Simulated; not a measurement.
# CH₃AsO, SMILES C1O[AsH]1: a relaxed scan of one distance

With the program through its Python package.

Run as a notebook:

**Cell 1**
```python
import dft as az
import numpy as np

ch3aso = (
    az.Crystal.molecule()
    .atom('C', (0.1476, -0.4133, -0.5277))
    .atom('O', (-1.1437, 0.0926, -0.212))
    .atom('As', (0.127, 1.28, 0.4732))
    .atom('H', (0.3752, -0.256, -1.6292))
    .atom('H', (0.3599, -1.3011, -0.0026))
    .atom('H', (0.1761, 0.5338, 1.8522))
)
```

**Cell 2**
```python
calculation = (
    ch3aso.calculation()
    .basis(gaussian='def2-SVP')
    .functional('pbe')
)
symbols = [site.symbol for site in ch3aso.cartesian_sites]
pairs = [(0, 1), (0, 2), (0, 3), (0, 4), (1, 2), (2, 5)]
print('held (A)   E (eV)        ', '  '.join(f'{symbols[i]}{i}-{symbols[j]}{j}' for i, j in pairs))
for length in [1.31, 1.42, 1.54, 1.71, 1.92]:
    summary = calculation.relax(constraints=[az.DistanceConstraint((0, 1), at=length)], force_tolerance=0.02, max_steps=60).run(threads=1).report
    xyz = np.array(summary['positions_ang'])
    print(f'{length:6.2f} {summary["free_energy_ev"]:14.5f}  ', '  '.join(f'{np.linalg.norm(xyz[i] - xyz[j]):.3f}' for i, j in pairs))
```
Output:
```text
held (A)   E (eV)         C0-O1  C0-As2  C0-H3  C0-H4  O1-As2  As2-H5
DeckWarning: relax.constraints: the input's atoms, or those drawn, lie off the distances that are held; a relaxation that starts there is brought onto them ahead of its first SCF, by positions alone, an atom by 5.62e-2 Å at the most. With the symmetry [...]
  1.31   -63950.31379   1.310  1.987  1.116  1.117  1.916  1.553
  1.42   -63950.41158   1.420  1.964  1.109  1.109  1.893  1.558
  1.54   -63950.20838   1.540  1.951  1.104  1.105  1.874  1.560
  1.71   -63949.71274   1.710  1.942  1.101  1.101  1.854  1.565
  1.92   -63949.06403   1.920  1.945  1.100  1.100  1.830  1.568
```

Total energies depend on the basis set; only differences at equal settings carry meaning. Warnings are shown shortened and without file and line. The energies are electronic: no zero-point or thermal terms, and the basis set is short of its limit. Timing: 40 s on 1 thread of Intel(R) Xeon(R) Platinum 8488C (Sapphire Rapids), on a shared host, peak memory 0.22 GiB.

(Lines on the test bed's own set-up are left out of the output.)
